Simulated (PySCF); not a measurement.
**CBr2F2 (dibromodifluoromethane) at 6 levels**

We compute a comparison of 6 runs (M06-L/cc-pVDZ, SVWN5/cc-pVDZ, TPSS/cc-pVDZ, r2SCAN/cc-pVDZ, wB97M-V/cc-pVDZ, B3LYP/6-31G*) of CBr2F2 (dibromodifluoromethane). Input form: a Python script.

Program for the calculation: PySCF 2.14.0.

1 further run of the same task is left out (set aside as unsound or not needed).

## (1) The molecule

CBr2F2 has 5 atoms, charge 0, and is taken as a singlet. As SMILES, `FC(F)(Br)Br`. The C2–Br5 distance was set to 2.513 Å, away from the relaxed value.

Bond lengths: F1–C2 1.324 Å, C2–F3 1.324 Å, C2–Br4 1.933 Å. Angles: F1–C2–F3 108.1°, F1–C2–Br4 109.2°, F3–C2–Br4 109.2°. A long bond or contact: C2–Br5 2.513 Å.

## (2) The energy at M06-L/cc-pVDZ (run 1)

The input, job.py:

```python
from pyscf import gto, dft

mol = gto.Mole()
mol.atom = '''
F     -2.290282    -1.210674     1.871717
C     -0.447421    -1.161919     0.179656
F      1.272230    -2.850956     0.851832
Br    -1.796874    -2.056893    -3.095239
Br     1.530678     3.155654     0.145509
'''
mol.charge = 0
mol.verbose = 4
mol.basis = 'cc-pvdz'
mol.max_memory = 1860
mol.unit = 'bohr'
mol.build()

mf = dft.RKS(mol)
mf.xc = 'm06-l'
mf.grids.level = 5
mf.conv_tol = 1e-10
mf.kernel()
if not mf.converged:
    mf = mf.newton().run(mf.mo_coeff, mf.mo_occ)

etot = mf.e_tot
print('E = %.10f Eh' % etot)
```

Command:

```bash
$ OMP_NUM_THREADS=1 python job.py
```

Log:

```text
PySCF version 2.14.0

[... 77 lines left out ...]
converged SCF energy = -5385.77603536651
E = -5385.7760353665 Eh
```

Wall time 50 s (1 thread of Arm Neoverse V1, shared host); peak memory 0.53 GiB.

## (3) The energy at SVWN5/cc-pVDZ (run 2)

The input, job.py:

```python
from pyscf import gto, dft

molecule = gto.M(
    atom='''
F       -1.211965      -0.640661       0.990470
C       -0.236765      -0.614861       0.095070
F        0.673235      -1.508661       0.450770
Br      -0.950865      -1.088461      -1.637930
Br       0.810000       1.669900       0.077000
''',
    basis='cc-pvdz',
    verbose=3,
    charge=0,
    max_memory=1860,
)

mf = dft.RKS(molecule, xc='svwn')
mf.grids.level = 5
mf.conv_tol = 1e-10
mf.kernel()
if not mf.converged:
    mf = mf.newton().run(mf.mo_coeff, mf.mo_occ)

etot = mf.e_tot
print(f'total energy: {etot:.8f} hartree')
```

Command:

```bash
$ OMP_NUM_THREADS=1 python job.py
```

Log:

```text
converged SCF energy = -5377.31537314231
total energy: -5377.31537314 hartree
```

Wall time 17 s (1 thread of Arm Neoverse V1, shared host); peak memory 0.33 GiB.

Runs 3 to 5 aren't shown in full; the table further down has their settings and results.

## (4) The energy at B3LYP/6-31G(d) (spherical functions) (run 6)

The input, run.py:

```python
from pyscf import gto, dft

molecule = gto.M(
    atom='''
F     -1.211965    -0.640661     0.990470
C     -0.236765    -0.614861     0.095070
F      0.673235    -1.508661     0.450770
Br    -0.950865    -1.088461    -1.637930
Br     0.810000     1.669900     0.077000
''',
    max_memory=1860,
    basis='6-31g*',
    verbose=3,
)

ks = dft.RKS(molecule, xc='b3lyp')
ks.conv_tol = 1e-10
ks.grids.level = 5
ks.kernel()
if not ks.converged:
    ks = ks.newton().run(ks.mo_coeff, ks.mo_occ)

energy = ks.e_tot
print('E = %.10f Eh' % energy)
```

Command:

```bash
$ OMP_NUM_THREADS=1 python run.py
```

Log:

```text
converged SCF energy = -5385.46956137591
E = -5385.4695613759 Eh
```

Wall time 29 s (1 thread of Arm Neoverse V1, shared host); peak memory 0.59 GiB.

## (5) Overview of the runs

| run | level | nlc grid | energy (Eh) | dipole moment (D) | HOMO energy (eV) | LUMO energy (eV) | wall time |
| --- | --- | --- | --- | --- | --- | --- | --- |
| 1 | M06-L/cc-pVDZ | – | -5385.776035 | 1.87 | -7.18 | -4.79 | 50 s |
| 2 | SVWN5/cc-pVDZ | – | -5377.315373 | 2.08 | -6.83 | -4.95 | 17 s |
| 3 | TPSS/cc-pVDZ | – | -5385.847702 | 2.10 | -6.87 | -4.83 | 50 s |
| 4 | r2SCAN/cc-pVDZ | – | -5385.874150 | 2.13 | -7.14 | -4.93 | 49 s |
| 5 | wB97M-V/cc-pVDZ | 1 | -5385.650867 | 2.02 | -10.40 | -2.06 | 2 min |
| 6 | B3LYP/6-31G* (spherical functions) | – | -5385.469561 | 2.08 | -7.93 | -4.36 | 29 s |

## (6) Outcome

```
            quantity           value
 run 6: total energy  -5385.46956 Eh
run 6: dipole moment          2.08 D
  run 6: HOMO energy        -7.93 eV
  run 6: LUMO energy        -4.36 eV
run 6: HOMO–LUMO gap         3.57 eV
```

**Reading.** The dipole moment (its size) runs from 1.87 D (M06-L/cc-pVDZ) to 2.13 D (r2SCAN/cc-pVDZ). The HOMO–LUMO gap runs from 1.88 eV (SVWN5/cc-pVDZ) to 8.34 eV (wB97M-V/cc-pVDZ). Totals of different functionals can't be ranked against each other. All runs together took 5.2 min, the longest 2 min.
